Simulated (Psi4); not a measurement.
# WO3 (tungsten trioxide) at revPBE/def2-SVPD (core potential)

What is the vertical singlet–triplet gap of WO3 (tungsten trioxide) at revPBE/def2-SVPD (core potential)? 

Program for the calculation: Psi4 1.11.

**1. Starting point**

WO3: 4 atoms, total charge 0, spin state singlet. SMILES: `[O]=[W](=[O])=[O]`. Geometry: relaxed at PBE0-D4/def2-TZVP.

Bond lengths: O1–W2 1.716 Å, W2–O3 1.716 Å, W2–O4 1.716 Å. Angles: O1–W2–O3 107.5°, O1–W2–O4 107.5°, O3–W2–O4 107.5°.

**2. A single-point energy at revPBE/def2-SVPD (core potential)**

The input, run.py:

```python
import psi4

psi4.set_memory(1600000000)
psi4.set_num_threads(1)
psi4.set_output_file('psi4.out', False)

mol = psi4.geometry("""
0 1
O     -0.237500     0.265200     1.555000
W     -0.366400    -0.283700    -0.065200
O      1.071700    -1.143300    -0.433900
O     -0.412200     1.101500    -1.076300
symmetry c1
no_reorient
no_com
""")

options = {'basis': 'def2-SVPD', 'puream': True, 'e_convergence': 1e-09, 'd_convergence': 1e-08, 'scf_type': 'pk', 'dft_radial_points': 99, 'dft_spherical_points': 590}
psi4.set_options(options)

E, wfn = psi4.energy("revpbe", molecule=mol, return_wfn=True)
psi4.oeprop(wfn, "MAYER_INDICES", "QUADRUPOLE", "DIPOLE")
print(f'total energy {E:.8f} hartree = {E * 27.211386:.5f} eV')
for k, v in sorted(psi4.core.scalar_variables().items()):
    print(f'{k:45s} {v:18.10f}')
```

Started as:

```
$ python run.py
```

psi4.out:

```text
[...]
    !!!  WARNING: ECP capability is in beta. Please check occupations closely.  !!!
[...]
  Running in c1 symmetry.
[...]
  Nuclear repulsion =  140.368928856597250
[...]
  Multiplicity = 1
[...]
  Nalpha       = 19
  Nbeta        = 19
[...]
    Number of basis functions: 104
[...]
   @RKS iter   1:  -291.26206312242277    3.13192e-01   1.76935e-02 ADIIS/DIIS
[...]
   @RKS iter  15:  -292.70983938173310   -1.76215e-12   2.09869e-09 DIIS
[...]
    Orbital Energies [Eh]
    ---------------------
    Doubly Occupied:
       1A    -18.797219     2A    -18.797215     3A    -18.797208
       4A     -2.932377     5A     -1.631196     6A     -1.631188
       7A     -1.629765     8A     -0.847463     9A     -0.828255
      10A     -0.828246    11A     -0.386403    12A     -0.386399
      13A     -0.369273    14A     -0.369258    15A     -0.367366
      16A     -0.316334    17A     -0.281079    18A     -0.281079
      19A     -0.271943
[...]
  @RKS Final Energy:  -292.70983938173310
   => Energetics <=
    Nuclear Repulsion Energy =            140.3689288565972504
    One-Electron Energy =                -702.8126250978434655
    Two-Electron Energy =                 303.0194355269720745
    DFT Exchange-Correlation Energy =     -33.2855786674589282
    Empirical Dispersion Energy =           0.0000000000000000
    VV10 Nonlocal Energy =                  0.0000000000000000
    Total Energy =                       -292.7098393817331043
[...]
 Multipole Moments:
 ------------------------------------------------------------------------------------
     Multipole            Electronic (a.u.)      Nuclear  (a.u.)        Total (a.u.)
 ------------------------------------------------------------------------------------
 L = 1.  Multiply by 2.5417464519 to convert [e a0] to [Debye]
 Dipole X            :          1.6146469           -3.3138237           -1.6991768
 Dipole Y            :          2.9280420           -4.1282957           -1.2002537
 Dipole Z            :          0.7791873           -1.0476642           -0.2684768
 Magnitude           :                                                    2.0975916
 L = 2.  Multiply by 1.3450342976 to convert [e a0^2] to [Debye ang]
 Quadrupole XX       :        -72.3959632           45.9893630          -26.4066002
 Quadrupole XY       :         49.2501098          -44.5780156            4.6720941
[...]
```

Standard output:

```text
total energy -292.70983938 hartree = -7965.04043 eV
CURRENT ENERGY                                   -292.7098393817
CURRENT REFERENCE ENERGY                         -292.7098393817
DD SOLVATION ENERGY                                 0.0000000000
DFT FUNCTIONAL TOTAL ENERGY                      -292.7098393817
DFT TOTAL ENERGY                                 -292.7098393817
DFT VV10 ENERGY                                     0.0000000000
DFT XC ENERGY                                     -33.2855786675
GRID ELECTRONS ALPHA                               18.9999992837
GRID ELECTRONS BETA                                18.9999992837
GRID ELECTRONS TOTAL                               37.9999985673
NUCLEAR REPULSION ENERGY                          140.3689288566
ONE-ELECTRON ENERGY                              -702.8126250978
PCM POLARIZATION ENERGY                             0.0000000000
PE ENERGY                                           0.0000000000
SCF ITERATION ENERGY                             -292.7098393817
SCF ITERATIONS                                     15.0000000000
SCF TOTAL ENERGY                                 -292.7098393817
TWO-ELECTRON ENERGY                               303.0194355270
XC GRID RADIAL POINTS                              99.0000000000
XC GRID SPHERICAL POINTS                          590.0000000000
XC GRID TOTAL POINTS                           226264.0000000000
```

Wall time 11 s (1 thread of Intel Xeon 6975P-C (Granite Rapids), shared host); peak memory 0.64 GiB.

**3. The triplet: energy and forces at U-revPBE/def2-SVPD (core potential)**

The input, input.json:

```json
{
  "schema_name": "qcschema_input",
  "schema_version": 1,
  "molecule": {
    "schema_name": "qcschema_molecule",
    "schema_version": 2,
    "symbols": ["O", "W", "O", "O"],
    "geometry": [-0.44880995, 0.50115537, 2.93852412, -0.69239565, -0.5361153, -0.12321014, 2.02521949, -2.16052388, -0.81995217, -0.77894511, 2.08153333, -2.03391223],
    "molecular_charge": 0,
    "molecular_multiplicity": 3,
    "fix_symmetry": "c1",
    "fix_com": true,
    "fix_orientation": true
  },
  "driver": "gradient",
  "model": {
    "method": "revpbe",
    "basis": "def2-SVPD"
  },
  "keywords": {
    "reference": "uks",
    "puream": true,
    "e_convergence": 1e-09,
    "d_convergence": 1e-08,
    "scf_type": "pk",
    "dft_radial_points": 99,
    "dft_spherical_points": 590,
    "maxiter": 100
  }
}
```

Started as:

```
$ psi4 --qcschema input.json -n 1 --memory 1600MB
```

stdout:

```text
[...]
    !!!  WARNING: ECP capability is in beta. Please check occupations closely.  !!!
[...]
  Running in c1 symmetry.
[...]
  Nuclear repulsion =  140.368928882041814
[...]
  Multiplicity = 3
[...]
  Nalpha       = 20
  Nbeta        = 18
[...]
    Number of basis functions: 104
[...]
   @UKS iter   1:  -291.73298378439733   -5.81984e-02   1.39923e-02 ADIIS/DIIS
[...]
   @UKS iter  21:  -292.63389493097571   -1.87583e-12   5.25300e-10 DIIS
[...]
   @S^2 Observed:                2.008312848E+00
[...]
    Orbital Energies [Eh]
    ---------------------
    Alpha Occupied:
       1A    -18.845343     2A    -18.845322     3A    -18.845319
       4A     -2.938971     5A     -1.645734     6A     -1.645730
       7A     -1.626149     8A     -0.895687     9A     -0.875922
      10A     -0.875907    11A     -0.431659    12A     -0.431652
      13A     -0.399021    14A     -0.396715    15A     -0.396713
      16A     -0.351077    17A     -0.340792    18A     -0.328732
      19A     -0.328728    20A     -0.209539
    Alpha Virtual:
      21A     -0.116387    22A     -0.116379    23A     -0.047464
      24A     -0.032668    25A     -0.032665    26A      0.008661
[...]
  @UKS Final Energy:  -292.63389493097571
   => Energetics <=
    Nuclear Repulsion Energy =            140.3689288820418142
    One-Electron Energy =                -701.6948110484427161
    Two-Electron Energy =                 301.9257672676408788
    DFT Exchange-Correlation Energy =     -33.2337800322156909
    Empirical Dispersion Energy =           0.0000000000000000
    VV10 Nonlocal Energy =                  0.0000000000000000
    Total Energy =                       -292.6338949309757140
[...]
 Multipole Moments:
 ------------------------------------------------------------------------------------
     Multipole            Electronic (a.u.)      Nuclear  (a.u.)        Total (a.u.)
 ------------------------------------------------------------------------------------
 L = 1.  Multiply by 2.5417464519 to convert [e a0] to [Debye]
 Dipole X            :          2.6826377           -3.3138237           -0.6311859
 Dipole Y            :          3.6825766           -4.1282956           -0.4457191
 Dipole Z            :          0.9478283           -1.0476642           -0.0998359
 Magnitude           :                                                    0.7791203
[...]
  -Total Gradient:
     Atom            X                  Y                   Z
    ------   -----------------  -----------------  -----------------
       1       -0.001355773758    -0.019574897469    -0.065331510808
       2        0.050221928328     0.035447014753     0.007961485430
       3       -0.054668573444     0.037804779066     0.015600789654
       4        0.005815155566    -0.053591685803     0.041804035869
[...]
```

The result, in JSON:

```text
{
 "driver": "gradient",
 "model": {
  "method": "revpbe",
  "basis": "def2-SVPD"
 },
 "success": true,
 "return_result": [-0.00135577375812059, -0.01957489746875289, -0.06533151080847421, 0.05022192832794645, 0.035447014753071854, 0.007961485429772451, -0.05466857344449941, 0.03780477906586549, 0.015600789653820918, 0.005815155565614068, -0.05359168580320581, 0.041804035869247275],
 "properties": {
  "calcinfo_nbasis": 104,
  "calcinfo_nmo": 104,
  "calcinfo_nalpha": 20,
  "calcinfo_nbeta": 18,
  "calcinfo_natom": 4,
  "nuclear_repulsion_energy": 140.3689288820418,
  "return_energy": -292.6338949309757,
  "return_gradient": [-0.00135577375812059, -0.01957489746875289, -0.06533151080847421, 0.05022192832794645, 0.035447014753071854, 0.007961485429772451, -0.05466857344449941, 0.03780477906586549, 0.015600789653820918, 0.005815155565614068, -0.05359168580320581, 0.041804035869247275],
  "scf_one_electron_energy": -701.6948110484427,
  "scf_two_electron_energy": 301.9257672676409,
  "scf_xc_energy": -33.23378003221569,
  "scf_dipole_moment": [-0.6311859488223321, -0.4457190740562842, -0.09983585990089061],
  "scf_total_energy": -292.6338949309757,
  "scf_total_gradient": [-0.00135577375812059, -0.01957489746875289, -0.06533151080847421, 0.05022192832794645, 0.035447014753071854, 0.007961485429772451, -0.05466857344449941, 0.03780477906586549, 0.015600789653820918, 0.005815155565614068, -0.05359168580320581, 0.041804035869247275],
  "scf_iterations": 21
 }
}
```

Run time: 25 s. Hardware: 1 thread of Intel Xeon 6975P-C (Granite Rapids), shared host; peak memory 0.64 GiB.

**4. Outcome**

Level: revPBE/def2-SVPD (core potential).

```
                                        quantity          value
                           singlet: total energy  -292.70984 Eh
                          singlet: dipole moment         5.33 D
                            singlet: HOMO energy       -7.40 eV
                            singlet: LUMO energy       -5.43 eV
                          singlet: HOMO–LUMO gap        1.97 eV
                           triplet: total energy  -292.63389 Eh
                          triplet: dipole moment         1.98 D
     triplet: HOMO energy (highest over α and β)       -5.70 eV
                                   triplet: ⟨S²⟩          2.008
               triplet: largest force on an atom     3.511 eV/Å
vertical energy of the triplet above the singlet       2.067 eV
```

What this shows: At this shape the triplet lies 2.07 eV (199 kJ/mol) above the singlet.
